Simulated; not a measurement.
# ScSi2: the cost of one run

Computed with an electronic-structure code (DFT PBE, scalar-relativistic, plane waves, PAW, unless a step's input says otherwise).

1 further run of the same task is left out (set aside as unsound or not needed).

## (1) The structure to begin with

Symmetry: P2/m, No. 10, monoclinic system. The conventional cell has a = 3.733 Å, b = 3.667 Å, c = 4.215 Å, α = 90.00°, β = 115.93°, γ = 90.00°. Sc (site symmetry 2/m) has 12 Si at 2.87 to 3.18 Å as nearest neighbours. Si (site symmetry m) has 3 Si at 2.33 to 2.39 Å and 6 Sc at 2.87 to 3.18 Å as nearest neighbours.

Coordinates:

```
CELL_PARAMETERS angstrom
3.73170 0.00000 -0.09184
0.00000 3.66731 0.00000
-1.74929 0.00000 3.83435
ATOMIC_POSITIONS crystal
Sc 0.50000 0.00000 0.50000
Si 0.84187 0.50000 0.18516
Si 0.15813 0.50000 0.81484
```

It is the end of an earlier relaxation with the same method, from a database cell with other species swapped in; it is a trial structure. At a tolerance of 0.05 Å it has space group Cmmm (No. 65); it has 17.30 Å³/atom, an uncorrected energy of -0.40 eV/atom over the elements.

## (2) Electronic structure at the relaxed geometry

input.yaml

```yaml
crystal:
  lattice:
    - [3.7317020949, 0.0, -0.0918417158]
    - [0.0, 3.6673134979, 0.0]
    - [-1.7492935671, 0.0, 3.8343523576]
  atoms:
    - { symbol: Sc, position: [0.5, 0.0, 0.5] }
    - { symbol: Si, position: [0.8418707361, 0.5, 0.1851550248] }
    - { symbol: Si, position: [0.1581292639, 0.5, 0.8148449752] }
basis:
  ecutwfc: 420
kpoints:
  mp_grid: { grid: [14, 12, 12] }
  band_path:
    path:
      - [0.0, 0.0, 0.0]
      - [0.0, 0.5, 0.0]
      - [0.0, 0.5, 0.5]
      - [0.0, 0.0, 0.5]
      - [0.0, 0.0, 0.0]
      - [-0.5, 0.0, 0.5]
      - [-0.5, 0.5, 0.5]
      - [0.0, 0.5, 0.0]
      - [-0.5, 0.5, 0.0]
      - [-0.5, 0.0, 0.0]
      - [0.0, 0.0, 0.0]
    npoints: 14
hamiltonian:
  xc: pbe
scf:
  occupations: { method: gaussian, width: 0.1 }
  n_extra_bands: 7
output:
  forces: true
  stress: true
  eigenvalues: true
  populations: true
  dos: { projected: true, de: 0.02, nscf_kmesh: { grid: [17, 15, 15] } }
  bader: true
  write_density: true
  write_potential: true
  elf: true
  volumetric_format: npy
```

Command:

```
$ dft run input.yaml --threads 1 --pin off --max-ram 2560MiB --backend cpu --events-out ev --progress --plain --runs-dir out
```

Q: Estimate wall time and peak memory on 1 thread of Arm Neoverse V2, shared host.

About 78 s, with a peak of 0.83 GiB.
